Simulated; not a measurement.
# BH5S: interaction energy of a dimer with the counterpoise correction

The task is the interaction energy of a dimer with the counterpoise correction, for BH5S.

Computed with the Python package of the program. Level of theory: r2SCAN/def2-SVPD.

## Step 1: Starting point

Bond lengths: B1–S2 1.847 Å, B1–H3 1.283 Å, B1–H4 1.137 Å, B1–H5 1.203 Å, S2–H6 1.371 Å, S2–H7 1.397 Å. Angles: B1–S2–H6 110.4°, B1–S2–H7 108.1°, H6–S2–H7 109.4°, S2–B1–H3 107.4°, S2–B1–H4 109.6°, S2–B1–H5 110.3°, H3–B1–H4 112.1°, H3–B1–H5 105.3°, H4–B1–H5 112.0°.

The script holds or builds the structure itself.

## Step 2: Script

Input file dimer_bh5s.py:

```python
# -*- coding: utf-8 -*-
'''Binding of a BH5S dimer at a trial geometry.'''

import dft as az

FIRST = [
    ('B', (-0.4609, -0.4138, -0.4563)),
    ('S', (0.5761, 0.8606, 0.3875)),
    ('H', (-1.6686, 0.0191, -0.4646)),
    ('H', (-0.3662, -1.4063, 0.0898)),
    ('H', (-0.149, -0.5056, -1.6142)),
    ('H', (0.1669, 1.0266, 1.6854)),
    ('H', (1.902, 0.4194, 0.3727)),
]
SECOND = [
    ('B', (-0.1085, -3.4238, -2.8243)),
    ('S', (-1.7815, -2.6467, -2.9183)),
    ('H', (-0.0025, -4.2266, -3.8194)),
    ('H', (0.0087, -3.9594, -1.8285)),
    ('H', (0.7465, -2.595, -2.993)),
    ('H', (-2.7587, -3.6021, -2.8097)),
    ('H', (-1.8988, -1.7416, -1.86)),
]

def energy(atoms, ghosts=()):
    molecule = az.Crystal.molecule()
    for symbol, xyz in atoms:
        molecule = molecule.atom(symbol, xyz)
    calc = (
        molecule.calculation()
        .basis(gaussian='def2-SVPD')
        .functional('r2SCAN')
    )
    deck = calc.input()
    if ghosts:
        deck = deck.set(az.key.basis.gaussian.ghost_atoms, [{'symbol': s, 'position_ang': list(xyz)} for s, xyz in ghosts])
    return az.Session.from_dict(deck).plan().execute().report['free_energy_ev']

# monomers in their own basis and in the basis of the dimer
both = energy(FIRST + SECOND)
alone = energy(FIRST) + energy(SECOND)
ghosted = energy(FIRST, SECOND) + energy(SECOND, FIRST)
print(f'dimer {both:.6f} eV')
print(f'interaction, uncorrected   {(both - alone):8.3f} eV')
print(f'interaction, counterpoise  {(both - ghosted):8.3f} eV')
print(f'basis-set superposition    {(alone - ghosted):8.3f} eV')
```

## Step 3: What the engine is handed

The package turns the script's settings into the engine's input (first run):

```yaml
crystal:
  periodic: [false, false, false]
  atoms:
    - { symbol: B, position_ang: [-0.4609, -0.4138, -0.4563] }
    - { symbol: S, position_ang: [0.5761, 0.8606, 0.3875] }
    - { symbol: H, position_ang: [-1.6686, 0.0191, -0.4646] }
    - { symbol: H, position_ang: [-0.3662, -1.4063, 0.0898] }
    - { symbol: H, position_ang: [-0.149, -0.5056, -1.6142] }
    - { symbol: H, position_ang: [0.1669, 1.0266, 1.6854] }
    - { symbol: H, position_ang: [1.902, 0.4194, 0.3727] }
    - { symbol: B, position_ang: [-0.1085, -3.4238, -2.8243] }
    - { symbol: S, position_ang: [-1.7815, -2.6467, -2.9183] }
    - { symbol: H, position_ang: [-0.0025, -4.2266, -3.8194] }
    - { symbol: H, position_ang: [0.0087, -3.9594, -1.8285] }
    - { symbol: H, position_ang: [0.7465, -2.595, -2.993] }
    - { symbol: H, position_ang: [-2.7587, -3.6021, -2.8097] }
    - { symbol: H, position_ang: [-1.8988, -1.7416, -1.86] }
basis:
  gaussian:
    orbitals: def2-SVPD
hamiltonian:
  xc: r2scan
```

## Step 4: Launch

Run with:

```bash
python dimer_bh5s.py
```

Output:

```text
dimer -23173.739678 eV
interaction, uncorrected     -0.194 eV
interaction, counterpoise    -0.162 eV
basis-set superposition       0.032 eV
```

Wall time 27 s (1 thread of Arm Neoverse V2, shared host); peak memory 0.3 GiB.

## Step 5: What changed from run to run

The engine's inputs for some of the other runs:

Run 3, against run 1:

```diff
@@ -4,7 +3,0 @@
-    - { symbol: B, position_ang: [-0.4609, -0.4138, -0.4563] }
-    - { symbol: S, position_ang: [0.5761, 0.8606, 0.3875] }
-    - { symbol: H, position_ang: [-1.6686, 0.0191, -0.4646] }
-    - { symbol: H, position_ang: [-0.3662, -1.4063, 0.0898] }
-    - { symbol: H, position_ang: [-0.149, -0.5056, -1.6142] }
-    - { symbol: H, position_ang: [0.1669, 1.0266, 1.6854] }
-    - { symbol: H, position_ang: [1.902, 0.4194, 0.3727] }
```

Run 4, against run 1:

```diff
@@ -11,7 +10,0 @@
-    - { symbol: B, position_ang: [-0.1085, -3.4238, -2.8243] }
-    - { symbol: S, position_ang: [-1.7815, -2.6467, -2.9183] }
-    - { symbol: H, position_ang: [-0.0025, -4.2266, -3.8194] }
-    - { symbol: H, position_ang: [0.0087, -3.9594, -1.8285] }
-    - { symbol: H, position_ang: [0.7465, -2.595, -2.993] }
-    - { symbol: H, position_ang: [-2.7587, -3.6021, -2.8097] }
-    - { symbol: H, position_ang: [-1.8988, -1.7416, -1.86] }
@@ -20,0 +14,8 @@
+    ghost_atoms:
+      - { symbol: B, position_ang: [-0.1085, -3.4238, -2.8243] }
+      - { symbol: S, position_ang: [-1.7815, -2.6467, -2.9183] }
+      - { symbol: H, position_ang: [-0.0025, -4.2266, -3.8194] }
+      - { symbol: H, position_ang: [0.0087, -3.9594, -1.8285] }
+      - { symbol: H, position_ang: [0.7465, -2.595, -2.993] }
+      - { symbol: H, position_ang: [-2.7587, -3.6021, -2.8097] }
+      - { symbol: H, position_ang: [-1.8988, -1.7416, -1.86] }
```

Run 5, against run 1:

```diff
@@ -4,7 +3,0 @@
-    - { symbol: B, position_ang: [-0.4609, -0.4138, -0.4563] }
-    - { symbol: S, position_ang: [0.5761, 0.8606, 0.3875] }
-    - { symbol: H, position_ang: [-1.6686, 0.0191, -0.4646] }
-    - { symbol: H, position_ang: [-0.3662, -1.4063, 0.0898] }
-    - { symbol: H, position_ang: [-0.149, -0.5056, -1.6142] }
-    - { symbol: H, position_ang: [0.1669, 1.0266, 1.6854] }
-    - { symbol: H, position_ang: [1.902, 0.4194, 0.3727] }
@@ -20,0 +14,8 @@
+    ghost_atoms:
+      - { symbol: B, position_ang: [-0.4609, -0.4138, -0.4563] }
+      - { symbol: S, position_ang: [0.5761, 0.8606, 0.3875] }
+      - { symbol: H, position_ang: [-1.6686, 0.0191, -0.4646] }
+      - { symbol: H, position_ang: [-0.3662, -1.4063, 0.0898] }
+      - { symbol: H, position_ang: [-0.149, -0.5056, -1.6142] }
+      - { symbol: H, position_ang: [0.1669, 1.0266, 1.6854] }
+      - { symbol: H, position_ang: [1.902, 0.4194, 0.3727] }
```

## Step 6: Run by run

One row for each of the 5 runs:

```csv
run,system,ghost atoms,energy (eV),SCF cycles,CPU time (s)
1,B2H10S2,not set,-23173.7397,15,8.4
2,BH5S,not set,-11586.7728,14,2
3,BH5S,not set,-11586.7728,14,2
4,BH5S,a list of 7,-11586.7892,15,7.1
5,BH5S,a list of 7,-11586.7887,15,7.1
```

Totals carry meaning only in balanced differences at one level of theory.

## Step 7: Results

```
                        quantity      value
 interaction energy, uncorrected  -0.194 eV
interaction energy, counterpoise  -0.162 eV
                   runs compared          5
```

**Reading.** The counterpoise correction takes away 16 % of the apparent binding. Uncorrected it is -0.194 eV, with the counterpoise correction -0.162 eV; the difference, 0.03 eV, is the superposition error. Caveats:
- The dimer is a generated trial pose of unrelaxed monomers, not a minimum, so the figure is no binding energy, and the basis set is small.
- This level lacks the dispersion part of the attraction (electrostatics and induction are there), which can decide the sign where the interaction is weak.
